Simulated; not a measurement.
# Ir3Pt: one candidate of a structure search, part 2 of 2

Where does this trial cell of Ir3Pt go when cell and atoms are let free?

DFT PBE, scalar-relativistic, plane waves, PAW. The steps go on from the part before.

### 5 Spin check on a coarse mesh

input.yaml reads:

```yaml
crystal:
  lattice:
    - [0.0, 3.1243879531, 3.1243879531]
    - [3.1243879531, 0.0, 3.1243879531]
    - [3.1243879531, 3.1243879531, 0.0]
  atoms:
    - { symbol: Ir, position: [0.25, 0.25, 0.25], spin: 1.0 }
    - { symbol: Ir, position: [0.0, 0.0, 0.0], spin: 1.0 }
    - { symbol: Ir, position: [0.75, 0.75, 0.75], spin: 1.0 }
    - { symbol: Pt, position: [0.5, 0.5, 0.5] }
basis:
  ecutwfc: 420
kpoints:
  mp_grid: { grid: [6, 6, 6] }
hamiltonian:
  xc: pbe
scf:
  occupations: { method: gaussian, width: 0.1 }
  lower_state_search: "off"
output:
  forces: true
  stress: true
  eigenvalues: true
  populations: true
magnetization:
  spin_polarized: true
```

On the command line:

```sh
$ dft run input.yaml --threads 1 --pin off --max-ram 2560MiB --backend cpu --events-out ev --progress --plain --runs-dir out
```

Log, cut to the lines that bear on the results:

```text
[...]
SCF converged after 15 iterations
Magnetization: 1.4301 μB (35.2151 up, 33.7849 down)
Absolute magnetization: 1.4466 μB (∫|ρ↑−ρ↓|, with the PAW one-centre terms)
Spin contamination: 0.0122 ħ² per cell (⟨S²⟩ above its minimum at these occupations)
Per-site moments (μB) at R_I (Å): [(0.43272739172555946, 1.1161422271983485), (0.4210811902369161, 1.1161422271983483), (0.4327273917255592, 1.1161422271983483), (0.07605730774340358, 1.1161422271983483)]
Free energy (F): -48326.820721 eV
[...]
E sigma→0 (E₀):  -48326.796957 eV
Entropy (-TS):   -0.047529 eV (-11.882 meV/atom)
Fermi energy:    23.164468 eV
[...]
--- Forces (eV/Å), atoms counted from 1 ---
  atom   1  Ir    -0.00000000     0.00000000    -0.00000000
  atom   2  Ir    -0.00000000    -0.00000000    -0.00000000
  atom   3  Ir    -0.00000000    -0.00000000    -0.00000000
  atom   4  Pt     0.00000000    -0.00000000    -0.00000000
[...]
--- Stress (GPa, compression-positive) ---
        0.458473      -0.000000      -0.000000
        0.000000       0.458473       0.000000
        0.000000       0.000000       0.458473
  P = ⅓ Tr σ = 0.4585 GPa (4.585 kbar)
--- Band table (eV; the first three rows and the last of 32) ---
[...]
--- Löwdin populations: 4 sites ---
  site symbol       q [e]    m [muB]
     0     Ir     16.8160     0.4571
     1     Ir     16.7925     0.4532
     2     Ir     16.8160     0.4571
     3     Pt     17.8803     0.0794
  spilling = 0.010075 (of n_electrons = 69.000000)
```

Wall time 5.5 s (1 thread of Intel Xeon at 2.80GHz (Skylake/Cascade Lake), shared host); peak memory 0.43 GiB.

By site:

| atom | moment in the atom's sphere (μB) | Löwdin electrons |
| --- | --- | --- |
| Ir1 | 0.43 | 16.82 |
| Ir2 | 0.42 | 16.79 |
| Ir3 | 0.43 | 16.82 |
| Pt4 | 0.08 | 17.88 |

The Löwdin counts miss 0.70 of the 69 electrons, which the atomic orbitals do not span, so they are no charges.

The same cell is solved with trial moments on Ir. The largest site moment that stays is 0.43 μB and the cell's total 1.43 μB. The workflow keeps spin only above 0.25 μB on a site, so spin is kept from here on.

### 6 Relaxation on the finer mesh

The end of the coarse run is made exact in the group found at a tolerance of 0.06 Å and reduced to its primitive cell.

input.yaml reads:

```yaml
crystal:
  lattice:
    - [0.0, 3.1243879531, 3.1243879531]
    - [3.1243879531, 0.0, 3.1243879531]
    - [3.1243879531, 3.1243879531, 0.0]
  atoms:
    - { symbol: Ir, position: [0.25, 0.25, 0.25], spin: 0.48 }
    - { symbol: Ir, position: [0.0, 0.0, 0.0], spin: 0.46 }
    - { symbol: Ir, position: [0.75, 0.75, 0.75], spin: 0.48 }
    - { symbol: Pt, position: [0.5, 0.5, 0.5] }
basis:
  ecutwfc: 420
kpoints:
  mp_grid: { grid: [14, 14, 14] }
hamiltonian:
  xc: pbe
scf:
  occupations: { method: gaussian, width: 0.1 }
output:
  forces: true
  stress: true
  eigenvalues: true
  populations: true
  write_density: true
  write_potential: true
  elf: true
  volumetric_format: npy
magnetization:
  spin_polarized: true
relax:
  adjacent_minimum: "off"
  f_tol: 0.01
  max_steps: 80
  cell: { stress_tol: 0.05 }
```

On the command line:

```sh
$ dft run input.yaml --threads 1 --pin off --max-ram 2560MiB --backend cpu --events-out ev --progress --plain --runs-dir out
```

Log:

```text
Warning: RAYON_NUM_THREADS=1 ignored (pool sized by the plan → 1); use --threads N
Engine: dft, x86_64-unknown-linux-gnu
Pseudopotentials: kind: paw
Pseudopotential: Ir, paw, valence charge 17, recommended cutoff 420 eV (normal), Ir.paw
Pseudopotential: Pt, paw, valence charge 18, recommended cutoff 420 eV (normal), Pt.paw
Functional definition: PBE
  parameter kappa = 0.804
  parameter beta = 0.06672455060314922
  exchange = pbe_x(kappa = kappa, mu = beta*pi^2/3)
  correlation = pbe_c(beta = beta)
Crystal: 4 atoms, lattice volume = 60.999 Å³
Basis set: ecut = 420 eV, 1243 PW (Γ), exchange–correlation on 60×60×60 points (8 copies of the dense FFT grid, shifted against one another)
Bands: 43, of which v1, the nominal top of the filled ones, is band 35 counted from 1 (34 counted from 0)
Symmetry: 48 space group operations
Space group: Fm-3m (ITA 225), of the structure as read, at distance tolerance 3.9e-5 Å
Magnetic group: BNS 225.116 (UNI 1618), of the structure as read, at distance tolerance 3.9e-5 Å
k-points: 104 of 2744
Non-local potential: Ir, projectors of the file, l = 0: 3, l = 1: 2, l = 2: 2, l = 3: 1
Non-local potential: Pt, projectors of the file, l = 0: 3, l = 1: 2, l = 2: 2, l = 3: 1
PAW form: soft (Blöchl's): semilocal exchange-correlation on the pseudo side does not see the compensation charge
PAW one-centre angular grid: Ir, 590 points (default); XC on 64 Gauss nodes
PAW one-centre angular grid: Pt, 590 points (default); XC on 64 Gauss nodes
Initial density: superposition of atomic densities (chi_scale 0.1, normalization cell)
Starting moments: Σ|m| = 1.42 μB on 3 of 4 sites
Initial wavefunctions: pseudopotential atomic-orbital guess
Functional: x = pbe(κ = 0.804, μ = 0.2195149727645171), c = pbe(β = 0.06672455060314922)
SCF iter   1: F=—  HF=-48326.946341 eV  |F-HF|=—  |Δ(HF+E_count)|=         —  Δρ=4.50e-2 (↑4.13e-2 ↓4.50e-2)  dr2=6.61e0  dr2_m=4.23e-2  M=1.364 μB ∫|m|=1.364 μB  β_m=0.30  ethr=3.10e-3  ⟨swp⟩=4.8  Hψ=27259  notcnv=0  defer=38
Mixer restart at iter 1: flushing history
preconditioner: auto → Kerker (q_TF=auto, 2.785 Å⁻¹)  [metal: Δε(μ)=0.001 eV  Ē_g=7.834 eV  σ=0.100 eV  W_gap=0.00  n_scr=14 (ndim 8)  ℏωp=28.9 eV  f_vac=0.000  D(μ)=9.56/eV (n_scr^D=168)]
spin=Collinear: Kerker preconditioning applied to the charge; magnetization (m = ρ↑ − ρ↓) channel mixes plain (no charge-response kernel on spin).
SCF iter   2: F=—  HF=-48326.756627 eV  |F-HF|=—  |Δ(HF+E_count)|=   1.90e-1  Δρ=2.28e-2 (↑2.28e-2 ↓2.21e-2)  dr2=1.40e0  dr2_m=1.76e-2  M=1.272 μB ∫|m|=1.274 μB  β_m=0.42  ethr=3.10e-3  ⟨swp⟩=2.0  Hψ=11777  notcnv=0  defer=432
SCF iter   3: F=—  HF=-48326.753941 eV  |F-HF|=—  |Δ(HF+E_count)|=   2.69e-3  Δρ=8.50e-3 (↑8.50e-3 ↓7.24e-3)  dr2=9.81e-2  dr2_m=3.46e-3  M=1.202 μB ∫|m|=1.212 μB  β_m=0.61  ethr=2.03e-3  ⟨swp⟩=2.3  Hψ=12586  notcnv=0  defer=432
SCF iter   4: F=—  HF=-48326.818937 eV  |F-HF|=—  |Δ(HF+E_count)|=         —  Δρ=4.07e-3 (↑2.83e-3 ↓4.07e-3)  dr2=7.75e-3  dr2_m=4.21e-3  M=1.007 μB ∫|m|=1.024 μB  β_m=0.61  ethr=1.42e-4  ⟨swp⟩=2.3  Hψ=13863  notcnv=0  defer=426
Mixer restart at iter 4: flushing history
SCF iter   5: F=—  HF=-48326.819361 eV  |F-HF|=—  |Δ(HF+E_count)|=   4.24e-4  Δρ=2.63e-3 (↑1.85e-3 ↓2.63e-3)  dr2=3.05e-3  dr2_m=2.16e-3  M=0.952 μB ∫|m|=0.969 μB  β_m=0.80  ethr=1.12e-5  ⟨swp⟩=1.5  Hψ=12110  notcnv=0  defer=426
SCF iter   6: F=—  HF=-48326.819219 eV  |F-HF|=—  |Δ(HF+E_count)|=   1.42e-4  Δρ=1.24e-3 (↑1.24e-3 ↓1.04e-3)  dr2=1.01e-3  dr2_m=5.45e-4  M=0.839 μB ∫|m|=0.855 μB  β_m=0.84  ethr=4.42e-6  ⟨swp⟩=2.3  Hψ=14451  notcnv=0  defer=426
SCF iter   7: F=—  HF=-48326.819374 eV  |F-HF|=—  |Δ(HF+E_count)|=   1.55e-4  Δρ=7.56e-4 (↑7.56e-4 ↓6.71e-4)  dr2=6.09e-5  dr2_m=2.67e-4  M=0.794 μB ∫|m|=0.808 μB  β_m=0.92  ethr=1.46e-6  ⟨swp⟩=2.1  Hψ=14348  notcnv=0  defer=426
SCF iter   8: F=—  HF=-48326.819489 eV  |F-HF|=—  |Δ(HF+E_count)|=   1.15e-4  Δρ=3.66e-4 (↑3.07e-4 ↓3.66e-4)  dr2=2.18e-5  dr2_m=5.84e-5  M=0.718 μB ∫|m|=0.731 μB  β_m=0.96  ethr=8.83e-8  ⟨swp⟩=2.0  Hψ=16141  notcnv=0  defer=426
SCF iter   9: F=—  HF=-48326.819508 eV  |F-HF|=—  |Δ(HF+E_count)|=   1.97e-5  Δρ=6.62e-5 (↑4.74e-5 ↓6.62e-5)  dr2=3.98e-6  dr2_m=6.82e-7  M=0.667 μB ∫|m|=0.679 μB  β_m=0.98  ethr=3.16e-8  ⟨swp⟩=2.3  Hψ=16214  notcnv=0  defer=426
SCF iter  10: F=—  HF=-48326.819510 eV  |F-HF|=—  |Δ(HF+E_count)|=   1.33e-6  Δρ=1.90e-5 (↑1.41e-5 ↓1.90e-5)  dr2=2.10e-7  dr2_m=9.92e-8  M=0.662 μB ∫|m|=0.674 μB  β_m=0.99  ethr=5.77e-9  ⟨swp⟩=2.0  Hψ=13242  notcnv=0  defer=426
SCF iter  11: F=—  HF=-48326.819510 eV  |F-HF|=—  |Δ(HF+E_count)|=   5.76e-8  Δρ=6.91e-6 (↑6.91e-6 ↓5.61e-6)  dr2=7.43e-8  dr2_m=1.03e-8  M=0.660 μB ∫|m|=0.671 μB  β_m=0.99  ethr=3.04e-10  ⟨swp⟩=2.0  Hψ=15891  notcnv=0  defer=426
SCF iter  12: F=—  HF=-48326.819510 eV  |F-HF|=—  |Δ(HF+E_count)|=   4.93e-8  Δρ=2.41e-6 (↑2.41e-6 ↓9.81e-7)  dr2=5.69e-9  dr2_m=1.08e-9  M=0.659 μB ∫|m|=0.671 μB  β_m=1.00  ethr=1.08e-10  ⟨swp⟩=2.0  Hψ=13214  notcnv=0  defer=426
SCF iter  13: F=-48326.819510 eV  HF=-48326.819510 eV  |F-HF|=8.11e-9  |Δ(HF+E_count)|=  5.82e-10  Δρ=1.76e-6 (↑1.13e-6 ↓1.76e-6)  dr2=8.82e-9  dr2_m=1.49e-10  M=0.659 μB ∫|m|=0.671 μB  ethr=8.25e-12  ⟨swp⟩=9.6  Hψ=48331  notcnv=0
SCF 1 converged in 13 iterations: F = -48326.819510 eV  dr2 = 8.82e-9
relax step   1: F+E_penalty+E_count = -48326.81950978 eV  Δ(F+E_penalty+E_count) = +0.000e0 eV  max|allowed force component| = 6.939e-18 eV/Å  Δτ_max = 0.0000 Å  P = -0.148 GPa  Ω = 60.999 Å³  (13 SCF iters, dr2 threshold 1.00e-7 eV, accepted)
[... 16 lines left out ...]
relax step   2: F+E_penalty+E_count = -48326.81950616 eV  Δ(F+E_penalty+E_count) = +3.617e-6 eV  max|allowed force component| = 5.667e-17 eV/Å  Δτ_max = 0.0000 Å  P = +0.311 GPa  Ω = 60.901 Å³  energy of the carried Pulay correction = +4.609e-5 eV  (8 SCF iters, dr2 threshold 5.45e-8 eV, rejected (line search))
[... 17 lines left out ...]
relax step   3: F+E_penalty+E_count = -48326.81953924 eV  Δ(F+E_penalty+E_count) = -2.946e-5 eV  max|allowed force component| = 5.667e-17 eV/Å  Δτ_max = 0.0000 Å  P = -0.000 GPa  Ω = 60.968 Å³  energy of the carried Pulay correction = +1.485e-5 eV  (12 SCF iters, accepted)
[... 12 lines left out ...]
relax step   4: F+E_penalty+E_count = -48326.81952666 eV  Δ(F+E_penalty+E_count) = +1.258e-5 eV  max|allowed force component| = 5.667e-17 eV/Å  Δτ_max = 0.0000 Å  P = -0.000 GPa  Ω = 60.968 Å³  stress off target by 6.95e-5 GPa  SCF on the basis re-selected at this cell (its energy is not comparable with the rows above)  (6 SCF iters)
basis re-selected at this cell: Δ(F+E_penalty+E_count) = +1.258e-5 eV, ΔP = +0.000 GPa vs the last step (what re-selecting the basis moved, of the pressure what is left beyond the Pulay correction that the steps carried, after the strain that the cell walked since its last selection, with what the two solves' SCF thresholds leave and, on support functions, any second-order correction that the steps lacked; it is no measure of the basis error at this ecutwfc). This SCF's stress stands 6.95e-5 GPa from its target on what of the cell is left free (relax.cell.stress_tol is 5.00e-2 GPa) and its largest allowed force component is 5.67e-17 eV/Å (relax.f_tol is 1.00e-2 eV/Å): within both
SCF converged after 6 iterations
Magnetization: 0.6532 μB (34.8266 up, 34.1734 down)
Absolute magnetization: 0.6650 μB (∫|ρ↑−ρ↓|, with the PAW one-centre terms)
Spin contamination: 0.0117 ħ² per cell (⟨S²⟩ above its minimum at these occupations)
Per-site moments (μB) at R_I (Å): [(0.2282362475437482, 1.1159494704763342), (0.15273137924942704, 1.1159494704763335), (0.22823624754374802, 1.1159494704763335), (0.017930633578796994, 1.115949470476334)]
Free energy (F): -48326.819527 eV
Harris-Foulkes:  -48326.819527 eV  (|F-HF|=0.00e0)
Internal energy: -48326.781285 eV  (E = F + TS)
E sigma→0 (E₀):  -48326.800406 eV
Entropy (-TS):   -0.038242 eV (-9.561 meV/atom)
Fermi energy:    23.173180 eV
--- Per-component energies (eV) ---
  E_band       = -473.540774
  E_kinetic    = 2505.751493
  E_local      = -4940.596039  (includes V_loc(G=0)·N_el)
  E_nonlocal   = 419.748096
  E_hartree    = 1863.478818
  E_xc         = -1063.553556
  E_vxc        = -1200.185392  (∫ρ·V_xc dr)
  E_paw        = -37124.989524  (= ΣΔE_a)
  E_vpaw       = -985.216971  (= ΣTr[D̂ρ^β])
  E_aug_tail   = 0.000382  (compensation charges beyond the density's cutoff)
  E_ewald      = -9986.620954
  E_smearing   = -0.038242  (= −TS)
  E_closure    = -0.000000  (closes the sum)
  Σ components = -48326.819527   (vs F -48326.819527, Δ=0.00e0)
--- Forces (eV/Å), atoms counted from 1 ---
  atom   1  Ir    -0.00000000    -0.00000000    -0.00000000
  atom   2  Ir     0.00000000    -0.00000000     0.00000000
  atom   3  Ir     0.00000000     0.00000000     0.00000000
  atom   4  Pt     0.00000000    -0.00000000    -0.00000000
  max |Σ_I F_I| component: 1.16e-17 eV/Å
--- Stress (GPa, compression-positive) ---
       -0.000069       0.000000      -0.000000
        0.000000      -0.000069       0.000000
       -0.000000       0.000000      -0.000069
  P = ⅓ Tr σ = -0.0001 GPa (-0.001 kbar)
--- Band table (eV; the first three rows and the last of 208) ---
  k-point 0 ↑: bands = ["-75.2107", "-69.0504", "-69.0354", "-68.8905", "-29.4601", "-29.4601", "-29.4601", "-26.0132", "-26.0132", "-26.0132", "-25.9760", "-25.9760", "-25.9760", "-25.6753", "-25.6753", "-25.6753", "13.1004", "16.6023", "16.6023", "18.6084", "18.6084", "18.6084", "18.7987", "18.7987", "18.7987", "19.7447", "19.7447", "19.7447", "22.2480", "22.2480", "23.0164", "23.0164", "23.1508", "23.1508", "24.3651", "24.3651", "24.3651", "28.0917", "28.4354", "30.8465", "30.8465", "30.8465", "33.0076"]
[... 3 lines left out ...]
--- Relaxed structure (3 steps of the walk, 2 accepted, 1 SCFs on fresh bases) ---
  F+E_penalty+E_count = -48326.81952666 eV   max|allowed force component| = 5.667e-17 eV/Å   (the final SCF, on the basis selected at the relaxed cell)
  cell:  # Å, volume = 60.9677 Å³
    - [7.643058049343385e-35, 3.123848374213488, 3.123848374213488]
    - [3.123848374213488, 8.916901057567282e-35, 3.123848374213488]
    - [3.123848374213488, 3.123848374213488, 6.369215041119487e-35]
  atoms:
    - { symbol: Ir, position: [0.25, 0.25, 0.25] }
    - { symbol: Ir, position: [9.882357359291265e-37, -1.2591226889249277e-36, -1.6303381430302846e-36] }
    - { symbol: Ir, position: [0.7500000000000001, 0.7500000000000001, 0.7500000000000001] }
    - { symbol: Pt, position: [0.5, 0.5, 0.5] }
--- Löwdin populations: 4 sites ---
  site symbol       q [e]    m [muB]
     0     Ir     16.8075     0.2393
     1     Ir     16.8043     0.1653
     2     Ir     16.8075     0.2393
     3     Pt     17.8750     0.0216
  spilling = 0.010229 (of n_electrons = 69.000000)
```

It took 1.8 min on 1 thread of Intel Xeon at 2.80GHz (Skylake/Cascade Lake), shared host; peak memory 0.73 GiB.

Step by step:

```csv
step,E - E(step 1) (eV/cell),largest force component (eV/Å),pressure (GPa),volume (Å³)
1,0.0000,0.0000,-0.15,61.00
2,0.0000,0.0000,0.31,60.90
3,0.0000,0.0000,0.00,60.97
4,0.0000,0.0000,0.00,60.97
```

Step 1 is the start. Step 4 repeats the geometry before it on a plane-wave basis chosen anew for that cell, so its energy need not be comparable with the rows above. Step 2 was tried and not accepted.

Lengths and angles in the start's conventional setting:

|  | before | after | change |
| --- | --- | --- | --- |
| a (Å) | 6.249 | 6.248 | 0.0 % |
| b (Å) | 6.249 | 6.248 | 0.0 % |
| c (Å) | 6.249 | 6.248 | 0.0 % |
| volume (Å³/atom) | 15.25 | 15.24 | -0.1 % |
| shortest distance (Å) | 2.706 | 2.705 | 0.0 % |
| space group (0.01 Å) | Fm-3m | Fm-3m | same |

Forces and stress were held to the start's 48 operations: a distortion of lower symmetry was not tested.

Per atom:

| atom | moment in the atom's sphere (μB) | Löwdin electrons |
| --- | --- | --- |
| Ir1 | 0.23 | 16.81 |
| Ir2 | 0.15 | 16.80 |
| Ir3 | 0.23 | 16.81 |
| Pt4 | 0.02 | 17.87 |

The Löwdin counts miss 0.71 of the 69 electrons, which the atomic orbitals do not span, so they are no charges.

Axes a, b and c in the maps are those of this run's conventional cell (a, b, c = 6.248, 6.248, 6.248 Å).

Density in a lattice plane of the grid's cell (edges 6.25 and 6.25 Å, at 0.000 of the third edge), which holds Ir and Pt.

Ten even steps from '0' (0.22 e/Å³) to '9' (11.62 e/Å³):
```
763100000147874100000136
331000000013431000000013
000000000000000000000000
000000000000000000000000
000000000000000000000000
000000000000000000000000
000000000000000000000000
431000000013331000000013
874100000136763100000147
995200000157775100000259
874100000136763100000147
431000000013331000000013
000000000000000000000000
000000000000000000000000
000000000000000000000000
000000000000000000000000
000000000000000000000000
331000000013431000000013
763100000147874100000136
775100000259995200000157
```
Columns run along the first of these edges and rows up along the second, over one cell in 24 and 20 even steps from the bottom left corner. Atoms in the plane (fractional): Ir at (0.00, 0.00), Ir at (0.50, 0.50), Pt at (0.00, 0.50), Pt at (0.50, 1.00).

ELF in the same plane.

Ten even steps from '0' (0.21) to '9' (0.70):
```
788510001589998510001588
985100000247874200000158
431010000013431000001013
100011000000000000011000
000000100000000000100000
000000011000100011000000
431000001013431010000013
874200000158985100000247
998510001588788510001589
999720003896169830002799
998510001588788510001589
874200000158985100000247
431000001013431010000013
000000011000100011000000
000000100000000000100000
100011000000000000011000
431010000013431000001013
985100000247874200000158
788510001589998510001588
169830002799999720003896
```
Columns run along the first of these edges and rows up along the second, over one cell in 24 and 20 even steps from the bottom left corner. Atoms in the plane (fractional): Ir at (0.00, 0.00), Ir at (0.50, 0.50), Pt at (0.00, 0.50), Pt at (0.50, 1.00).

Both are smooth fields of the valence electrons: close to the nuclei they are not physical.

Spin density (up less down) in a lattice plane of the grid's cell (edges 6.25 and 6.25 Å, at 0.000 of the third edge), which holds Ir and Pt.

Ten even steps from '0' (0.00 e/Å³) to '9' (0.09 e/Å³):
```
755410000000100000001455
962100000001110000000126
421000000000000000000012
000000000000000000000000
000000000000000000000000
000000000000000000000000
000000000012421000000000
110000000126962100000001
100000001455755410000000
111100002796569720000111
100000001455755410000000
110000000126962100000001
000000000012421000000000
000000000000000000000000
000000000000000000000000
000000000000000000000000
421000000000000000000012
962100000001110000000126
755410000000100000001455
569720000111111100002796
```
Columns run along the first of these edges and rows up along the second, over one cell in 24 and 20 even steps from the bottom left corner. Atoms in the plane (fractional): Ir at (0.00, 0.00), Ir at (0.50, 0.50), Pt at (0.00, 0.50), Pt at (0.50, 1.00).

### 7 What came out

What follows sums up all 2 parts. Changes of volume or cell count from the first structure of part 1.

```
                              quantity                                                                      value
symmetry at the end (tolerance 0.05 Å)                                                space group Fm-3m (No. 225)
                     conventional cell  a = 6.248 Å, b = 6.248 Å, c = 6.248 Å, α = 90.00°, β = 90.00°, γ = 90.00°
                                volume                                                              15.24 Å³/atom
              energy over the elements                                                              +0.54 eV/atom
                       gap on the mesh                                                               none (metal)
                          total moment                                                               0.65 μB/cell
```

What this shows: The space group Fm-3m (No. 225) is kept, and the volume per atom shrinks by 14.0 % from the first guess. With a positive formation energy it can't be a ground state. No finished test with a distortion of lower symmetry is shown, so the end may be a saddle point. The runs treat Ir, Pt without spin-orbit coupling. Other magnetic orders were not searched.
